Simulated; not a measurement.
# BAuCl3: a trial structure relaxed, part 2 of 4

Aim: relax BAuCl3 from this start, hexagonal perovskite (2H) type (P6_3/mmc, No. 194), and see where it ends.

DFT PBE, scalar-relativistic, plane waves, PAW.

## 3. Rough relaxation on the coarse mesh

input.yaml reads:

```yaml
crystal:
  lattice:
    - [6.5561656145, 0.0, 0.0]
    - [-3.2780828073, 5.6778059736, 0.0]
    - [0.0, 0.0, 5.6012711556]
  atoms:
    - { symbol: B, position: [0.3333333333, 0.6666666667, 0.75] }
    - { symbol: B, position: [0.6666666667, 0.3333333333, 0.25] }
    - { symbol: Au, position: [0.0, 0.0, 0.5] }
    - { symbol: Au, position: [0.0, 0.0, 0.0] }
    - { symbol: Cl, position: [0.146, 0.2919999999, 0.25] }
    - { symbol: Cl, position: [0.854, 0.146, 0.75] }
    - { symbol: Cl, position: [0.854, 0.7080000001, 0.75] }
    - { symbol: Cl, position: [0.146, 0.854, 0.25] }
    - { symbol: Cl, position: [0.7080000001, 0.854, 0.25] }
    - { symbol: Cl, position: [0.2919999999, 0.146, 0.75] }
basis:
  ecutwfc: 420
kpoints:
  mp_grid: { grid: [3, 3, 4] }
hamiltonian:
  xc: pbe
scf:
  occupations: { method: gaussian, width: 0.1 }
  lower_state_search: "off"
output:
  forces: true
  stress: true
  eigenvalues: true
relax:
  adjacent_minimum: "off"
  f_tol: 0.04
  max_steps: 70
  cell: { stress_tol: 0.4 }
```

Started as:

```console
dft run input.yaml --threads 1 --pin off --max-ram 2560MiB --backend cpu --events-out ev --progress --plain --runs-dir out
```

Standard output:

```text
Warning: RAYON_NUM_THREADS=1 ignored (pool sized by the plan → 1); use --threads N
Engine: dft, x86_64-unknown-linux-gnu
Pseudopotentials: kind: paw
Pseudopotential: B, paw, valence charge 3, recommended cutoff 420 eV (normal), B.paw
Pseudopotential: Au, paw, valence charge 19, recommended cutoff 420 eV (normal), Au.paw
Pseudopotential: Cl, paw, valence charge 7, recommended cutoff 420 eV (normal), Cl.paw
Functional definition: PBE
  parameter kappa = 0.804
  parameter beta = 0.06672455060314922
  exchange = pbe_x(kappa = kappa, mu = beta*pi^2/3)
  correlation = pbe_c(beta = beta)
Crystal: 10 atoms, lattice volume = 208.505 Å³
Basis set: ecut = 420 eV, 4075 PW (Γ), exchange–correlation on 90×90×80 points (8 copies of the dense FFT grid, shifted against one another)
Bands: 53, of which v1, the nominal top of the filled ones, is band 43 counted from 1 (42 counted from 0)
Symmetry: 24 space group operations
Space group: P63/mmc (ITA 194), of the structure as read, at distance tolerance 5.9e-5 Å
k-points: 9 of 36
Non-local potential: B, projectors of the file, l = 0: 2, l = 1: 2, l = 2: 1
Non-local potential: Au, projectors of the file, l = 0: 3, l = 1: 2, l = 2: 2, l = 3: 1
Non-local potential: Cl, projectors of the file, l = 0: 2, l = 1: 2, l = 2: 2
PAW form: soft (Blöchl's): semilocal exchange-correlation on the pseudo side does not see the compensation charge
PAW one-centre angular grid: B, 110 points (default); XC on 64 Gauss nodes
PAW one-centre angular grid: Au, 590 points (default); XC on 64 Gauss nodes
PAW one-centre angular grid: Cl, 110 points (default); XC on 64 Gauss nodes
Initial density: superposition of atomic densities (neutral atoms: chi_scale 0, normalization atom), corrected by the library's trained network
Initial wavefunctions: pseudopotential atomic-orbital guess
Functional: x = pbe(κ = 0.804, μ = 0.2195149727645171), c = pbe(β = 0.06672455060314922)
SCF iter   1: F=—  HF=-33067.399271 eV  |F-HF|=—  |Δ(HF+E_count)|=         —  Δρ=1.28e-2  dr2=5.89e-1  ethr=1.77e-3  ⟨swp⟩=8.7  Hψ=2056  notcnv=0
preconditioner: auto → LDOS  [insulator: Δε(μ)=0.126 eV  Ē_g=10.124 eV  σ=0.100 eV  W_gap=0.61  n_scr=46 (ndim 8)  ℏωp=21.5 eV  f_vac=0.043  D(μ)=2.86/eV (n_scr^D=8)  ε∞_Penn≈5.5  β→1.0]
SCF iter   2: F=—  HF=-33067.550633 eV  |F-HF|=—  |Δ(HF+E_count)|=   1.51e-1  Δρ=2.89e-2  dr2=4.79e0  ethr=6.84e-4  ⟨swp⟩=3.0  Hψ=949  notcnv=0  defer=27  recentre
SCF iter   3: F=—  HF=-33067.293799 eV  |F-HF|=—  |Δ(HF+E_count)|=   2.57e-1  Δρ=6.32e-3  dr2=1.87e-1  ethr=6.84e-4  ⟨swp⟩=2.8  Hψ=760  notcnv=0  defer=14
SCF iter   4: F=—  HF=-33067.262792 eV  |F-HF|=—  |Δ(HF+E_count)|=   3.10e-2  Δρ=1.67e-3  dr2=1.40e-2  ethr=2.18e-4  ⟨swp⟩=2.0  Hψ=648  notcnv=0  defer=19
SCF iter   5: F=—  HF=-33067.260319 eV  |F-HF|=—  |Δ(HF+E_count)|=   2.47e-3  Δρ=1.19e-3  dr2=5.57e-3  ethr=1.63e-5  ⟨swp⟩=2.0  Hψ=697  notcnv=0  defer=25
SCF iter   6: F=—  HF=-33067.259899 eV  |F-HF|=—  |Δ(HF+E_count)|=   4.19e-4  Δρ=5.99e-4  dr2=1.89e-3  ethr=6.47e-6  ⟨swp⟩=1.0  Hψ=450  notcnv=0  defer=25
SCF iter   7: F=—  HF=-33067.259703 eV  |F-HF|=—  |Δ(HF+E_count)|=   1.96e-4  Δρ=1.66e-4  dr2=1.28e-4  ethr=2.19e-6  ⟨swp⟩=1.1  Hψ=451  notcnv=0  defer=25
SCF iter   8: F=—  HF=-33067.259695 eV  |F-HF|=—  |Δ(HF+E_count)|=   8.50e-6  Δρ=1.91e-5  dr2=1.19e-6  ethr=1.49e-7  ⟨swp⟩=2.8  Hψ=768  notcnv=0  defer=25
SCF iter   9: F=—  HF=-33067.259555 eV  |F-HF|=—  |Δ(HF+E_count)|=   1.40e-4  Δρ=5.19e-6  dr2=1.41e-7  ethr=1.39e-9  ⟨swp⟩=2.0  Hψ=708  notcnv=0  defer=25
SCF iter  10: F=-33067.259555 eV  HF=-33067.259555 eV  |F-HF|=4.37e-10  |Δ(HF+E_count)|=   7.71e-9  Δρ=5.52e-7  dr2=8.81e-10  ethr=1.16e-10  ⟨swp⟩=15.6  Hψ=2001  notcnv=0
SCF 1 converged in 10 iterations: F = -33067.259555 eV  dr2 = 8.81e-10
relax step   1: F+E_penalty+E_count = -33067.25955492 eV  Δ(F+E_penalty+E_count) = +0.000e0 eV  max|allowed force component| = 9.656e0 eV/Å  Δτ_max = 0.0000 Å  P = +40.941 GPa  Ω = 208.505 Å³  (10 SCF iters, dr2 threshold 1.00e-7 eV, accepted)
Crystal: 10 atoms, lattice volume = 227.929 Å³
Basis set: ecut = 420 eV, 4447 PW (Γ), exchange–correlation on 90×90×80 points (8 copies of the dense FFT grid, shifted against one another)
Initial density: handed on by an earlier stage of this run
Initial wavefunctions: those handed on with the density
SCF iter   1: F=—  HF=-33077.891217 eV  |F-HF|=—  |Δ(HF+E_count)|=         —  Δρ=2.45e-2  dr2=3.96e0  ethr=3.10e-3  ⟨swp⟩=10.6  Hψ=2070  notcnv=0
preconditioner: auto → LDOS  [metal: Δε(μ)=0.048 eV  Ē_g=8.848 eV  σ=0.100 eV  W_gap=0.26  n_scr=46 (ndim 8)  ℏωp=20.6 eV  f_vac=0.022  D(μ)=6.88/eV (n_scr^D=46)  β→1.0]
SCF iter   2: F=—  HF=-33078.041125 eV  |F-HF|=—  |Δ(HF+E_count)|=   1.50e-1  Δρ=4.48e-2  dr2=1.47e1  ethr=3.10e-3  ⟨swp⟩=3.2  Hψ=920  notcnv=0  defer=27  recentre
SCF iter   3: F=—  HF=-33077.413139 eV  |F-HF|=—  |Δ(HF+E_count)|=   6.28e-1  Δρ=1.79e-2  dr2=2.03e0  ethr=3.10e-3  ⟨swp⟩=2.9  Hψ=787  notcnv=0  defer=8
SCF iter   4: F=—  HF=-33077.046927 eV  |F-HF|=—  |Δ(HF+E_count)|=   3.66e-1  Δρ=5.91e-3  dr2=1.66e-1  ethr=2.36e-3  ⟨swp⟩=2.0  Hψ=597  notcnv=0  defer=25
SCF iter   5: F=—  HF=-33077.034418 eV  |F-HF|=—  |Δ(HF+E_count)|=   1.25e-2  Δρ=2.97e-3  dr2=6.40e-2  ethr=1.93e-4  ⟨swp⟩=2.0  Hψ=707  notcnv=0  defer=27
SCF iter   6: F=—  HF=-33077.027965 eV  |F-HF|=—  |Δ(HF+E_count)|=   6.45e-3  Δρ=1.74e-3  dr2=1.92e-2  ethr=7.45e-5  ⟨swp⟩=2.2  Hψ=746  notcnv=0  defer=27
SCF iter   7: F=—  HF=-33077.025327 eV  |F-HF|=—  |Δ(HF+E_count)|=   2.64e-3  Δρ=7.49e-4  dr2=3.98e-3  ethr=2.23e-5  ⟨swp⟩=1.0  Hψ=450  notcnv=0  defer=27
SCF iter   8: F=—  HF=-33077.024764 eV  |F-HF|=—  |Δ(HF+E_count)|=   5.63e-4  Δρ=3.35e-4  dr2=8.11e-4  ethr=4.63e-6  ⟨swp⟩=1.0  Hψ=450  notcnv=0  defer=27
SCF iter   9: F=—  HF=-33077.024479 eV  |F-HF|=—  |Δ(HF+E_count)|=   2.85e-4  Δρ=8.48e-5  dr2=5.36e-5  ethr=9.43e-7  ⟨swp⟩=1.1  Hψ=466  notcnv=0  defer=27
SCF iter  10: F=—  HF=-33077.024471 eV  |F-HF|=—  |Δ(HF+E_count)|=   8.28e-6  Δρ=1.22e-5  dr2=1.06e-6  ethr=1.16e-9  ⟨swp⟩=12.7  Hψ=2363  notcnv=0
SCF iter  11: F=-33077.024471 eV  HF=-33077.024471 eV  |F-HF|=1.21e-8  |Δ(HF+E_count)|=   1.40e-7  Δρ=1.74e-6  dr2=1.53e-8  ethr=1.16e-9  ⟨swp⟩=4.0  Hψ=1378  notcnv=0
SCF 2 converged in 11 iterations: F = -33077.024471 eV  dr2 = 1.53e-8
relax step   2: F+E_penalty+E_count = -33077.02447057 eV  Δ(F+E_penalty+E_count) = -9.765e0 eV  max|allowed force component| = 2.722e0 eV/Å  Δτ_max = 0.1941 Å  P = +10.882 GPa  Ω = 227.929 Å³  energy of the carried Pulay correction = -3.430e-3 eV  (11 SCF iters, dr2 threshold 1.00e-6 eV, accepted)
Crystal: 10 atoms, lattice volume = 234.054 Å³
Basis set: ecut = 420 eV, 4543 PW (Γ), exchange–correlation on 90×90×80 points (8 copies of the dense FFT grid, shifted against one another)
iter 1 solved again at ethr=4.37e-4 eV; its pass at ethr=3.10e-3 eV (dr2=3.76e-1 eV) is discarded
SCF iter   1: F=—  HF=-33078.437853 eV  |F-HF|=—  |Δ(HF+E_count)|=         —  Δρ=8.48e-3  dr2=3.94e-1  ethr=4.37e-4  ⟨swp⟩=1.0  Hψ=2230  notcnv=0
preconditioner: auto → LDOS  [metal: Δε(μ)=0.109 eV  Ē_g=7.941 eV  σ=0.100 eV  W_gap=0.45  n_scr=46 (ndim 8)  ℏωp=20.3 eV  f_vac=0.024  D(μ)=6.81/eV (n_scr^D=46)  β→1.0]
SCF iter   2: F=—  HF=-33078.441336 eV  |F-HF|=—  |Δ(HF+E_count)|=   3.48e-3  Δρ=8.16e-3  dr2=4.18e-1  ethr=4.37e-4  ⟨swp⟩=2.7  Hψ=828  notcnv=0
SCF iter   3: F=—  HF=-33078.375720 eV  |F-HF|=—  |Δ(HF+E_count)|=   6.56e-2  Δρ=3.70e-3  dr2=5.11e-2  ethr=4.37e-4  ⟨swp⟩=2.0  Hψ=603  notcnv=0  defer=2
SCF iter   4: F=—  HF=-33078.368351 eV  |F-HF|=—  |Δ(HF+E_count)|=   7.37e-3  Δρ=1.95e-3  dr2=1.62e-2  ethr=5.94e-5  ⟨swp⟩=1.2  Hψ=485  notcnv=0  defer=2
SCF iter   5: F=—  HF=-33078.365815 eV  |F-HF|=—  |Δ(HF+E_count)|=   2.54e-3  Δρ=8.26e-4  dr2=2.27e-3  ethr=1.89e-5  ⟨swp⟩=2.0  Hψ=678  notcnv=0  defer=2
SCF iter   6: F=—  HF=-33078.365109 eV  |F-HF|=—  |Δ(HF+E_count)|=   7.06e-4  Δρ=1.57e-4  dr2=6.29e-5  ethr=2.64e-6  ⟨swp⟩=2.0  Hψ=828  notcnv=0  defer=2
SCF iter   7: F=—  HF=-33078.364969 eV  |F-HF|=—  |Δ(HF+E_count)|=   1.40e-4  Δρ=3.83e-5  dr2=5.46e-6  ethr=7.32e-8  ⟨swp⟩=2.0  Hψ=744  notcnv=0  defer=2
SCF iter   8: F=-33078.364969 eV  HF=-33078.364969 eV  |F-HF|=9.30e-9  |Δ(HF+E_count)|=   1.17e-7  Δρ=6.69e-6  dr2=1.19e-7  ethr=1.16e-9  ⟨swp⟩=10.8  Hψ=2056  notcnv=0
SCF 3 converged in 8 iterations: F = -33078.364969 eV  dr2 = 1.19e-7
relax step   3: F+E_penalty+E_count = -33078.36496893 eV  Δ(F+E_penalty+E_count) = -1.340e0 eV  max|allowed force component| = 1.203e0 eV/Å  Δτ_max = 0.0919 Å  P = +4.612 GPa  Ω = 234.054 Å³  energy of the carried Pulay correction = -4.449e-3 eV  (8 SCF iters, dr2 threshold 1.00e-6 eV, accepted)
[... 13 lines left out ...]
relax step   4: F+E_penalty+E_count = -33078.79857196 eV  Δ(F+E_penalty+E_count) = -4.336e-1 eV  max|allowed force component| = 4.404e-2 eV/Å  Δτ_max = 0.0922 Å  P = -0.462 GPa  Ω = 244.843 Å³  energy of the carried Pulay correction = -6.178e-3 eV  (8 SCF iters, dr2 threshold 1.00e-6 eV, accepted)
[... 11 lines left out ...]
relax step   5: F+E_penalty+E_count = -33078.80275861 eV  Δ(F+E_penalty+E_count) = -4.187e-3 eV  max|allowed force component| = 1.424e-2 eV/Å  Δτ_max = 0.0009 Å  P = -0.075 GPa  Ω = 242.616 Å³  energy of the carried Pulay correction = -5.828e-3 eV  (6 SCF iters, dr2 threshold 6.12e-7 eV, accepted)
Basis set: ecut = 420 eV, 4723 PW (Γ), exchange–correlation on 96×96×80 points (8 copies of the dense FFT grid, shifted against one another)
Initial wavefunctions: pseudopotential atomic-orbital guess (no wavefunctions were taken with the density)
iter 1 solved again at ethr=4.06e-7 eV; its pass at ethr=3.10e-3 eV (dr2=3.49e-4 eV) is discarded
SCF iter   1: F=—  HF=-33078.784322 eV  |F-HF|=—  |Δ(HF+E_count)|=         —  Δρ=6.84e-4  dr2=3.75e-5  ethr=4.06e-7  ⟨swp⟩=2.9  Hψ=2996  notcnv=0
preconditioner: auto → LDOS  [metal: Δε(μ)=0.032 eV  Ē_g=7.260 eV  σ=0.100 eV  W_gap=0.18  n_scr=46 (ndim 8)  ℏωp=19.9 eV  f_vac=0.024  D(μ)=6.78/eV (n_scr^D=46)  β→1.0]
SCF iter   2: F=—  HF=-33078.807874 eV  |F-HF|=—  |Δ(HF+E_count)|=   2.36e-2  Δρ=6.15e-5  dr2=1.82e-5  ethr=4.36e-8  ⟨swp⟩=2.0  Hψ=867  notcnv=0
SCF iter   3: F=—  HF=-33078.807885 eV  |F-HF|=—  |Δ(HF+E_count)|=   1.06e-5  Δρ=2.85e-5  dr2=3.39e-6  ethr=2.11e-8  ⟨swp⟩=2.0  Hψ=721  notcnv=0
SCF iter   4: F=—  HF=-33078.807702 eV  |F-HF|=—  |Δ(HF+E_count)|=   1.83e-4  Δρ=8.94e-6  dr2=2.98e-7  ethr=3.94e-9  ⟨swp⟩=2.0  Hψ=594  notcnv=0
SCF iter   5: F=—  HF=-33078.807703 eV  |F-HF|=—  |Δ(HF+E_count)|=   5.17e-7  Δρ=5.10e-6  dr2=9.47e-8  ethr=3.47e-10  ⟨swp⟩=2.2  Hψ=679  notcnv=0
SCF iter   6: F=—  HF=-33078.807703 eV  |F-HF|=—  |Δ(HF+E_count)|=   5.40e-8  Δρ=2.60e-6  dr2=3.35e-8  ethr=1.10e-10  ⟨swp⟩=2.0  Hψ=741  notcnv=0
SCF iter   7: F=—  HF=-33078.807703 eV  |F-HF|=—  |Δ(HF+E_count)|=   1.75e-9  Δρ=1.75e-6  dr2=8.27e-9  ethr=3.89e-11  ⟨swp⟩=2.0  Hψ=640  notcnv=0
SCF iter   8: F=-33078.807703 eV  HF=-33078.807703 eV  |F-HF|=4.37e-11  |Δ(HF+E_count)|=   2.55e-9  Δρ=2.19e-7  dr2=1.75e-10  ethr=7.44e-12  ⟨swp⟩=6.2  Hψ=1711  notcnv=0
SCF 6 converged in 8 iterations: F = -33078.807703 eV  dr2 = 1.75e-10
relax step   6: F+E_penalty+E_count = -33078.80770280 eV  Δ(F+E_penalty+E_count) = -4.944e-3 eV  max|allowed force component| = 1.374e-2 eV/Å  Δτ_max = 0.0000 Å  P = -0.067 GPa  Ω = 242.616 Å³  stress off target by 8.13e-2 GPa  SCF on the basis re-selected at this cell (its energy is not comparable with the rows above)  (8 SCF iters)
basis re-selected at this cell: Δ(F+E_penalty+E_count) = -4.944e-3 eV, ΔP = +0.008 GPa vs the last step (what re-selecting the basis moved, of the pressure what is left beyond the Pulay correction that the steps carried, after the strain that the cell walked since its last selection, with what the two solves' SCF thresholds leave and, on support functions, any second-order correction that the steps lacked; it is no measure of the basis error at this ecutwfc). The dense FFT grid was sized anew with the basis: this SCF ran on 48×48×40 points, the steps before it on 45×45×40, so part of this shift can come from that change (see relax.cell in the input reference). This SCF's stress stands 8.13e-2 GPa from its target on what of the cell is left free (relax.cell.stress_tol is 4.00e-1 GPa) and its largest allowed force component is 1.37e-2 eV/Å (relax.f_tol is 4.00e-2 eV/Å): within both
SCF converged after 8 iterations
Free energy (F): -33078.807703 eV
Harris-Foulkes:  -33078.807703 eV  (|F-HF|=4.37e-11)
Internal energy: -33078.773831 eV  (E = F + TS)
E sigma→0 (E₀):  -33078.790767 eV
Entropy (-TS):   -0.033872 eV (-3.387 meV/atom)
Fermi energy:    4.372935 eV
--- Per-component energies (eV) ---
  E_band       = -1078.092756
  E_kinetic    = 2217.725792
  E_local      = -10105.475390  (includes V_loc(G=0)·N_el)
  E_nonlocal   = 362.151893
  E_hartree    = 4243.372750
  E_xc         = -1141.873332
  E_vxc        = -1330.574899  (∫ρ·V_xc dr)
  E_paw        = -23525.310277  (= ΣΔE_a)
  E_vpaw       = -708.667902  (= ΣTr[D̂ρ^β])
  E_aug_tail   = 0.003294  (compensation charges beyond the density's cutoff)
  E_ewald      = -5129.368561
  E_smearing   = -0.033872  (= −TS)
  E_closure    = 0.000000  (closes the sum)
  Σ components = -33078.807703   (vs F -33078.807703, Δ=0.00e0)
--- Forces (eV/Å), atoms counted from 1 ---
  atom   1  B      0.00000000    -0.00000000     0.00000000
  atom   2  B     -0.00000000     0.00000000    -0.00000000
  atom   3  Au    -0.00000000    -0.00000000    -0.00000000
  atom   4  Au    -0.00000000     0.00000000     0.00000000
  atom   5  Cl    -0.00000000     0.01374468    -0.00000000
  atom   6  Cl    -0.01190324     0.00687234     0.00000000
  atom   7  Cl     0.00000000    -0.01374468     0.00000000
  atom   8  Cl     0.01190324    -0.00687234    -0.00000000
  atom   9  Cl    -0.01190324    -0.00687234     0.00000000
  atom  10  Cl     0.01190324     0.00687234    -0.00000000
  max |Σ_I F_I| component: 3.64e-17 eV/Å
--- Stress (GPa, compression-positive) ---
       -0.059905       0.000000      -0.000000
       -0.000000      -0.059905       0.000000
       -0.000000       0.000000      -0.081281
  P = ⅓ Tr σ = -0.0670 GPa (-0.670 kbar)
--- Band table (eV; the first three rows and the last of 9) ---
  k-point 0: bands = ["-100.3523", "-100.3497", "-51.9360", "-51.8529", "-51.7970", "-51.7970", "-51.7897", "-51.7897", "-10.9174", "-10.3414", "-10.1187", "-10.1187", "-10.0845", "-10.0845", "-2.2580", "-1.1359", "-0.8850", "-0.8727", "-0.8727", "-0.8267", "-0.0006", "-0.0006", "0.0782", "0.3406", "0.3406", "0.4733", "0.9514", "0.9514", "1.2525", "1.2525", "1.6323", "1.6323", "2.0685", "2.2146", "2.2146", "2.4930", "2.4945", "2.4945", "2.8697", "3.0636", "3.9378", "3.9378", "4.8857", "4.8857", "5.1824", "5.4547", "5.6773", "5.6773", "5.7975", "5.7975", "7.1205", "8.4107", "9.9205"]
  k-point 1: bands = ["-100.3519", "-100.3501", "-51.9239", "-51.8652", "-51.7960", "-51.7960", "-51.7908", "-51.7908", "-10.8375", "-10.4307", "-10.1126", "-10.1126", "-10.0884", "-10.0884", "-1.9861", "-1.3960", "-0.9710", "-0.7008", "-0.7008", "-0.3749", "-0.2154", "-0.0700", "-0.0700", "0.1161", "0.1161", "0.4441", "0.4839", "0.4839", "1.5765", "1.5765", "1.8501", "1.8501", "2.2369", "2.2978", "2.2978", "2.5491", "2.5697", "2.5799", "2.5799", "2.9724", "4.0082", "4.0082", "4.7510", "4.7510", "5.0635", "5.3833", "5.7634", "5.7634", "5.7671", "5.7671", "7.4748", "7.6576", "11.0088"]
  k-point 2: bands = ["-100.3510", "-100.3510", "-51.8946", "-51.8946", "-51.7934", "-51.7934", "-51.7934", "-51.7934", "-10.6387", "-10.6387", "-10.0993", "-10.0993", "-10.0993", "-10.0993", "-1.4378", "-1.4378", "-1.0827", "-1.0827", "-0.2430", "-0.2430", "-0.2430", "-0.2430", "-0.0469", "-0.0469", "-0.0469", "-0.0469", "0.3879", "0.3879", "1.9011", "1.9011", "1.9011", "1.9011", "2.1868", "2.1868", "2.5047", "2.5047", "2.5047", "2.5047", "2.7638", "2.7638", "4.3535", "4.3535", "4.3535", "4.3535", "5.2283", "5.2283", "5.7962", "5.7962", "5.7962", "5.7962", "7.4620", "7.4620", "11.2607"]
  k-point 8: bands = ["-100.3510", "-100.3510", "-51.8946", "-51.8946", "-51.7934", "-51.7934", "-51.7934", "-51.7934", "-10.4456", "-10.4456", "-10.3177", "-10.3177", "-10.1036", "-10.1036", "-1.4804", "-1.4804", "-0.8037", "-0.8037", "-0.5860", "-0.5860", "-0.1725", "-0.1725", "0.1911", "0.1911", "0.2782", "0.2782", "0.6296", "0.6296", "1.6028", "1.6028", "1.7602", "1.7602", "1.7869", "1.7869", "2.5365", "2.5365", "2.7888", "2.7888", "2.8625", "2.8625", "3.6477", "3.6477", "4.2990", "4.2990", "5.3164", "5.3164", "5.3301", "5.3301", "5.4156", "5.4156", "8.2521", "8.2521", "12.0908"]
--- Relaxed structure (5 steps of the walk, 5 accepted, 1 SCFs on fresh bases) ---
  F+E_penalty+E_count = -33078.80770280 eV   max|allowed force component| = 1.374e-2 eV/Å   (the final SCF, on the basis selected at the relaxed cell)
  cell:  # Å, volume = 242.6156 Å³
    - [6.865798486786945, 3.023093214090509e-11, 1.3130677208736199e-17]
    - [-3.4328992434196532, 5.945955906807137, -6.56533860441817e-18]
    - [1.1218216229919884e-17, -3.032053166970411e-35, 5.943004041895028]
  atoms:
    - { symbol: B, position: [0.3333333333333333, 0.6666666666666667, 0.7500000000000001] }
    - { symbol: B, position: [0.6666666666666669, 0.3333333333333333, 0.25] }
    - { symbol: Au, position: [-1.4250093440599162e-18, -7.332649903292116e-19, 0.5] }
    - { symbol: Au, position: [-1.4250093440599158e-18, -7.332649903292116e-19, -2.7163203026598294e-34] }
    - { symbol: Cl, position: [0.1792156861601746, 0.35843137232034916, 0.25] }
    - { symbol: Cl, position: [0.8207843138398254, 0.17921568616017466, 0.7500000000000001] }
    - { symbol: Cl, position: [0.8207843138398254, 0.6415686276796507, 0.7500000000000001] }
    - { symbol: Cl, position: [0.17921568616017455, 0.8207843138398252, 0.25] }
    - { symbol: Cl, position: [0.6415686276796508, 0.8207843138398252, 0.25] }
    - { symbol: Cl, position: [0.35843137232034933, 0.1792156861601746, 0.7500000000000001] }
```

Wall time 41 s (1 thread of Intel Xeon Platinum 8259CL at 2.50GHz (Skylake/Cascade Lake), shared host); peak memory 0.57 GiB.

Relaxation path:

```csv
step,energy from step 1 (eV/cell),largest force component (eV/Å),pressure (GPa),volume (Å³)
1,0.0000,9.6560,40.94,208.51
2,-9.7649,2.7218,10.88,227.93
3,-11.1054,1.2027,4.61,234.05
4,-11.5390,0.0440,-0.46,244.84
5,-11.5432,0.0142,-0.08,242.62
6,-11.5481,0.0137,-0.07,242.62
```

Step 1 is the start. Step 6 repeats the geometry before it on a plane-wave basis chosen anew for that cell, so its energy need not be comparable with the rows above.

|  | before | after | change |
| --- | --- | --- | --- |
| a (Å) | 6.556 | 6.866 | +4.7 % |
| b (Å) | 6.556 | 6.866 | +4.7 % |
| c (Å) | 5.601 | 5.943 | +6.1 % |
| volume (Å³/atom) | 20.85 | 24.26 | +16.4 % |
| shortest distance (Å) | 2.170 | 2.598 | +19.7 % |
| space group (0.01 Å) | P6_3/mmc | P6_3/mmc | same |


The run keeps the 24 symmetry operations of the start, so it could not have lowered the symmetry.

[end of part 2 of 4]
